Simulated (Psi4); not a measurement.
**CH6ClSi2 (SMILES C[Si]([SiH3])Cl): UMP2/aug-cc-pVTZ (density fitting, density fitting for correlation, sweep point 9)**

What is the vertical ionisation energy of CH6ClSi2 at UMP2/aug-cc-pVTZ (density fitting, density fitting for correlation, sweep point 9)? The job is set up through a Python script.

Program for the calculation: Psi4 1.11.

## 1. The structure to begin with

The species is CH6ClSi2 (10 atoms), meant as a doublet with charge 0. SMILES: `C[Si]([SiH3])Cl`. The shape is that of a PBE0-D4/def2-TZVP optimisation.

Bond lengths: C1–Si2 1.872 Å, Si2–Si3 2.338 Å, Si2–Cl4 2.073 Å, C1–H5 1.093 Å, C1–H6 1.094 Å, C1–H7 1.092 Å, Si3–H8 1.485 Å, Si3–H9 1.490 Å, Si3–H10 1.489 Å. Some angles: C1–Si2–Si3 115.2°, C1–Si2–Cl4 108.2°, Si3–Si2–Cl4 108.6°, Si2–C1–H5 110.0°, Si2–C1–H6 110.4°, Si2–C1–H7 110.6°, Si2–Si3–H8 109.0°, Si2–Si3–H9 112.4°, Si2–Si3–H10 108.4°, H5–C1–H6 108.7°.

## 2. A single-point energy at UMP2/aug-cc-pVTZ (density fitting, density fitting for correlation, sweep point 9)

File run.py:

```python
import psi4

psi4.set_memory(1600000000)
psi4.set_num_threads(1)
psi4.set_output_file('ch6clsi2.out', False)

molecule = psi4.geometry("""
0 2
C     -0.817600     1.375900    -0.759000
Si    -0.393400    -0.447400    -0.745400
Si     1.253500    -1.073900     0.791400
Cl    -2.123100    -1.512600    -0.330000
H      0.078700     1.966200    -0.965000
H     -1.223500     1.680800     0.209700
H     -1.561600     1.592100    -1.528300
H      1.490500    -2.535600     0.676400
H      0.871400    -0.750900     2.195100
H      2.508200    -0.345800     0.457800
symmetry c1
""")

psi4.set_options({
    'basis': 'aug-cc-pVTZ',
    'reference': 'uhf',
    'puream': True,
    'scf_type': 'df',
    'num_frozen_docc': 16,
    'maxiter': 100,
})

energy_value, wavefunction = psi4.energy("mp2", return_wfn=True)
print('E =', round(energy_value, 9))
```

Launch:

```console
$ python run.py
```

ch6clsi2.out:

```text
[...]
  Running in c1 symmetry.
[...]
  Nuclear repulsion =  257.389575034731365
[...]
  Multiplicity = 2
[...]
  Nalpha       = 29
  Nbeta        = 28
[...]
    Number of basis functions: 334
[...]
   @DF-UHF iter   1: -1078.67986439527044   -6.18313e-01   1.31612e-03 ADIIS/DIIS
[...]
   @DF-UHF iter  14: -1078.81450548460566   -4.41105e-11   3.78380e-09 DIIS
[...]
   @S^2 Observed:                7.588377885E-01
[...]
    Orbital Energies [Eh]
    ---------------------
    Alpha Occupied:
       1A   -104.824928     2A    -68.817383     3A    -68.781544
       4A    -11.225965     5A    -10.551057     6A     -8.018165
       7A     -8.016693     8A     -8.016151     9A     -6.163363
      10A     -6.130877    11A     -4.275246    12A     -4.266422
      13A     -4.265100    14A     -4.237382    15A     -4.236573
      16A     -4.236215    17A     -1.094335    18A     -0.963866
      19A     -0.747911    20A     -0.650902    21A     -0.580772
      22A     -0.578392    23A     -0.512446    24A     -0.498323
      25A     -0.489673    26A     -0.480947    27A     -0.475453
      28A     -0.411260    29A     -0.318264
    Alpha Virtual:
[...]
  @DF-UHF Final Energy: -1078.81450548460566
   => Energetics <=
    Nuclear Repulsion Energy =            257.3895750347313651
    One-Electron Energy =               -2005.1666152234438414
    Two-Electron Energy =                 668.9625347041068153
    Total Energy =                      -1078.8145054846054336
  UHF NO Occupations:
  HONO-2 :   27  A 1.9995918
  HONO-1 :   28  A 1.9964829
[...]
 Multipole Moments:
 ------------------------------------------------------------------------------------
     Multipole            Electronic (a.u.)      Nuclear  (a.u.)        Total (a.u.)
 ------------------------------------------------------------------------------------
 L = 1.  Multiply by 2.5417464519 to convert [e a0] to [Debye]
 Dipole X            :         -6.0857138            6.5122383            0.4265245
 Dipole Y            :         -5.6039752            6.2305692            0.6265940
 Dipole Z            :         -2.1465598            2.0819092           -0.0646505
 Magnitude           :                                                    0.7607384
[...]
```

The script printed:

```text
E = -1079.419085071
```

Wall time 33 s (1 thread of AMD EPYC 7R43 (Zen 3), shared host); peak memory 1.1 GiB.

## 3. The singlet cation

File job.py:

```python
import psi4

psi4.set_memory('1600 MB')
psi4.set_num_threads(1)
psi4.core.set_output_file('output.dat', False)

mol = psi4.geometry("""
1 1
C     -0.817600     1.375900    -0.759000
Si    -0.393400    -0.447400    -0.745400
Si     1.253500    -1.073900     0.791400
Cl    -2.123100    -1.512600    -0.330000
H      0.078700     1.966200    -0.965000
H     -1.223500     1.680800     0.209700
H     -1.561600     1.592100    -1.528300
H      1.490500    -2.535600     0.676400
H      0.871400    -0.750900     2.195100
H      2.508200    -0.345800     0.457800
units angstrom
symmetry c1
""")

psi4.set_options({
    'puream': True,
    'scf_type': 'df',
    'num_frozen_docc': 16,
})

e_tot, wfn = psi4.energy("mp2/aug-cc-pVTZ", return_wfn=True)
print(f'mp2/aug-cc-pVTZ energy: {e_tot:.10f} Eh')
```

Launch:

```console
$ python job.py
```

output.dat:

```text
[...]
  Running in c1 symmetry.
[...]
  Nuclear repulsion =  257.389575034731365
[...]
  Multiplicity = 1
[...]
  Nalpha       = 28
  Nbeta        = 28
[...]
    Number of basis functions: 334
[...]
   @DF-RHF iter   1: -1078.39469332853923   -3.33142e-01   1.32195e-03 DIIS/ADIIS
[...]
   @DF-RHF iter  12: -1078.53632098622597   -7.77618e-11   5.79501e-09 DIIS
[...]
    Orbital Energies [Eh]
    ---------------------
    Doubly Occupied:
       1A   -105.038841     2A    -69.090805     3A    -68.975504
       4A    -11.422617     5A    -10.762604     6A     -8.228813
       7A     -8.227732     8A     -8.227347     9A     -6.431352
      10A     -6.324137    11A     -4.536655    12A     -4.534684
      13A     -4.533744    14A     -4.430603    15A     -4.429389
      16A     -4.429338    17A     -1.294878    18A     -1.155966
      19A     -0.933742    20A     -0.835704    21A     -0.767350
      22A     -0.763723    23A     -0.708377    24A     -0.678708
      25A     -0.674103    26A     -0.658734    27A     -0.656449
      28A     -0.607713
[...]
  @DF-RHF Final Energy: -1078.53632098622597
   => Energetics <=
    Nuclear Repulsion Energy =            257.3895750347313651
    One-Electron Energy =               -1993.1325662066892619
    Two-Electron Energy =                 657.2066701857318094
    Total Energy =                      -1078.5363209862259737
[...]
 Multipole Moments:
 ------------------------------------------------------------------------------------
     Multipole            Electronic (a.u.)      Nuclear  (a.u.)        Total (a.u.)
 ------------------------------------------------------------------------------------
 L = 1.  Multiply by 2.5417464519 to convert [e a0] to [Debye]
 Dipole X            :         -5.6000282            6.5122383            0.9122101
 Dipole Y            :         -5.3233896            6.2305692            0.9071795
 Dipole Z            :         -2.7440528            2.0819092           -0.6621436
 Magnitude           :                                                    1.4469057
[...]
```

On the terminal:

```text
mp2/aug-cc-pVTZ energy: -1079.1339057388 Eh
```

Wall time 20 s (1 thread of AMD EPYC 7R43 (Zen 3), shared host); peak memory 1.1 GiB.

## 4. What came out

Level: UMP2/aug-cc-pVTZ (density fitting, density fitting for correlation, sweep point 9), 16 core orbitals frozen.

| quantity | value |
| --- | --- |
| doublet CH6ClSi2: total energy | -1079.41909 Eh |
| doublet CH6ClSi2: HOMO energy (Hartree–Fock orbitals) (highest over α and β) | -8.66 eV |
| doublet CH6ClSi2: LUMO energy (Hartree–Fock orbitals) (lowest over α and β) | 0.56 eV |
| doublet CH6ClSi2: correlation energy (16 core orbitals frozen) | -604.6 mEh |
| doublet CH6ClSi2: ⟨S²⟩ of the reference determinant | 0.759 |
| singlet cation: total energy | -1079.13391 Eh |
| singlet cation: HOMO energy (Hartree–Fock orbitals) | -16.54 eV |
| singlet cation: LUMO energy (Hartree–Fock orbitals) | -6.42 eV |
| singlet cation: HOMO–LUMO gap (Hartree–Fock orbitals) | 10.11 eV |
| singlet cation: correlation energy (16 core orbitals frozen) | -597.6 mEh |
| vertical ionisation energy (to the singlet cation) | 7.760 eV |

In words: Removing an electron at fixed nuclei costs 7.76 eV (179 kcal/mol). Only the singlet of the ionised species was computed; a triplet could lie lower.
